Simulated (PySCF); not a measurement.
# singlet GeNH4O+ at 6 levels

Wanted: a comparison of 6 runs (HF/STO-3G, HF/3-21G, B2PLYP/def2-SVPD, PBE0/def2-SVPD, TPSS/def2-SVPD, r2SCAN/def2-SVPD) of singlet GeNH4O+. 

Program for the calculation: PySCF 2.14.0.

**1. The structure to begin with**

The species is GeNH4O+ (7 atoms), meant as a singlet with charge +1. As SMILES of the parent species, `[NH][GeH2][OH]`. The shape is that of a PBE0-D4/def2-TZVP optimisation. This is one conformer, not always the lowest. That shape belongs to the parent species and isn't relaxed for this state.

Bond lengths: N1–Ge2 1.860 Å, Ge2–O3 1.772 Å, N1–H4 1.025 Å, Ge2–H5 1.544 Å, Ge2–H6 1.536 Å, O3–H7 0.961 Å. Angles: N1–Ge2–O3 106.5°, N1–Ge2–H5 107.6°, N1–Ge2–H6 113.8°, O3–Ge2–H5 110.8°, O3–Ge2–H6 105.4°, Ge2–N1–H4 110.2°, Ge2–O3–H7 111.8°, H5–Ge2–H6 112.6°.

**2. A single-point energy at HF/STO-3G (run 1)**

Input file job.py:

```python
from pyscf import gto, scf

system = gto.M(
    atom='''
N       -1.180000      -0.629600      -0.704300
Ge       0.091800       0.357900       0.227300
O        1.488100      -0.708500       0.454200
H       -2.073700      -0.127300      -0.724700
H        0.468500       1.575300      -0.644200
H       -0.348300       0.758200       1.642900
H        1.614800      -1.294000      -0.296700
''',
    max_memory=1860,
    verbose=3,
    charge=1,
    basis='sto-3g',
)

myscf = scf.RHF(system)
myscf.conv_tol = 1e-10
myscf.kernel()
if not myscf.converged:
    myscf = myscf.newton().run(myscf.mo_coeff, myscf.mo_occ)

etot = myscf.e_tot
print(f'total energy: {etot:.8f} hartree')
```

Command:

```console
OMP_NUM_THREADS=1 python job.py
```

Output:

```text
converged SCF energy = -2181.3154702451
total energy: -2181.31547025 hartree
```

Run time: 0.67 s. Hardware: 1 thread of Intel Xeon at 2.70GHz, shared host; peak memory 0.1 GiB.

**3. The energy at HF/3-21G (run 2)**

Input file input.py:

```python
from pyscf import gto, scf

mol = gto.Mole()
mol.atom = '''
N     -2.229877    -1.189772    -1.330934
Ge     0.173477     0.676333     0.429535
O      2.812101    -1.338871     0.858314
H     -3.918725    -0.240562    -1.369485
H      0.885337     2.976886    -1.217362
H     -0.658192     1.432790     3.104631
H      3.051530    -2.445306    -0.560682
'''
mol.charge = 1
mol.max_memory = 1860
mol.unit = 'bohr'
mol.basis = '3-21g'
mol.verbose = 3
mol.build()

mf = scf.RHF(mol)
mf.conv_tol = 1e-10
mf.kernel()
if not mf.converged:
    mf = mf.newton().run(mf.mo_coeff, mf.mo_occ)

e_final = mf.e_tot
print('E = %.10f Eh' % e_final)
```

Command:

```console
OMP_NUM_THREADS=1 python input.py
```

Output:

```text
converged SCF energy = -2195.83576237086
E = -2195.8357623709 Eh
```

Run time: 0.73 s. Hardware: 1 thread of Intel Xeon at 2.70GHz, shared host; peak memory 0.1 GiB.

Run 3 isn't shown in full; the table further down has it.

**4. A single-point energy at PBE0/def2-SVPD (run 4)**

Input file run.py:

```python
from pyscf import gto, dft

mol = gto.Mole()
mol.atom = [
    ('N', (-1.180000, -0.629600, -0.704300)),
    ('Ge', (0.091800, 0.357900, 0.227300)),
    ('O', (1.488100, -0.708500, 0.454200)),
    ('H', (-2.073700, -0.127300, -0.724700)),
    ('H', (0.468500, 1.575300, -0.644200)),
    ('H', (-0.348300, 0.758200, 1.642900)),
    ('H', (1.614800, -1.294000, -0.296700)),
]
mol.verbose = 4
mol.max_memory = 1860
mol.charge = 1
mol.spin = 0
mol.basis = 'def2-svpd'
mol.build()

calc0 = dft.RKS(mol)
calc0.xc = 'pbe0'
calc0.grids.level = 5
calc0.conv_tol = 1e-10
calc0.kernel()
if not calc0.converged:
    calc0 = calc0.newton().run(calc0.mo_coeff, calc0.mo_occ)

energy = calc0.e_tot
print(f'total energy: {energy:.8f} hartree')
```

Command:

```console
OMP_NUM_THREADS=1 python run.py
```

Output:

```text
PySCF version 2.14.0

[... 82 lines left out ...]
converged SCF energy = -2208.16776468655
total energy: -2208.16776469 hartree
```

Wall time 28 s (1 thread of Intel Xeon at 2.70GHz, shared host); peak memory 0.61 GiB.

Run 5 isn't shown in full; the table further down has it.

**5. The energy at r2SCAN/def2-SVPD (run 6)**

Input file mol.xyz:

```xyz
7
GeH4NO
N     -1.180000    -0.629600    -0.704300
Ge     0.091800     0.357900     0.227300
O      1.488100    -0.708500     0.454200
H     -2.073700    -0.127300    -0.724700
H      0.468500     1.575300    -0.644200
H     -0.348300     0.758200     1.642900
H      1.614800    -1.294000    -0.296700
```

Input file job.py:

```python
from pyscf import gto, dft

molecule = gto.M(
    atom='mol.xyz',
    charge=1,
    basis='def2-svpd',
    max_memory=1860,
    verbose=3,
)

ks = dft.RKS(molecule, xc='r2scan')
ks.grids.level = 5
ks.conv_tol = 1e-10
ks.kernel()
if not ks.converged:
    ks = ks.newton().run(ks.mo_coeff, ks.mo_occ)

e_tot = ks.e_tot
print('E(%s) = %.9f' % ('R2SCAN', e_tot))
```

Command:

```console
OMP_NUM_THREADS=1 python job.py
```

Output:

```text
converged SCF energy = -2208.509796686
E(R2SCAN) = -2208.509796686
```

Run time: 64 s. Hardware: 1 thread of Intel Xeon at 2.70GHz, shared host; peak memory 0.67 GiB.

**6. Overview of the runs**

```csv
run,level,frozen core orbitals,integration grid,energy (Eh),HOMO energy (eV),LUMO energy (eV),HOMO–LUMO gap (eV),wall time
1,HF/STO-3G,–,–,-2181.315470,-15.42,-6.34,9.09,0.67 s
2,HF/3-21G,–,–,-2195.835762,-17.79,-8.76,9.03,0.73 s
3,B2PLYP/def2-SVPD,11,5,-2208.082163,-15.91,-11.79,4.11,27 s
4,PBE0/def2-SVPD,–,5,-2208.167765,-14.82,-13.03,1.78,28 s
5,TPSS/def2-SVPD,–,5,-2208.589798,-13.81,-13.54,0.27,98 s
6,r2SCAN/def2-SVPD,–,5,-2208.509797,-13.98,-13.63,0.35,64 s
```

**7. Outcome**

```
            quantity           value
 run 6: total energy  -2208.50980 Eh
  run 6: HOMO energy       -13.98 eV
  run 6: LUMO energy       -13.63 eV
run 6: HOMO–LUMO gap         0.35 eV
```

In words: The HOMO–LUMO gap runs from 0.27 eV (TPSS/def2-SVPD) to 9.09 eV (HF/STO-3G). The two ends differ in method and basis. Totals of different functionals can't be ranked against each other. In run 1 the basis is minimal, so dipoles, gaps and forces are rough. All runs together took 3.6 min, the longest 98 s.
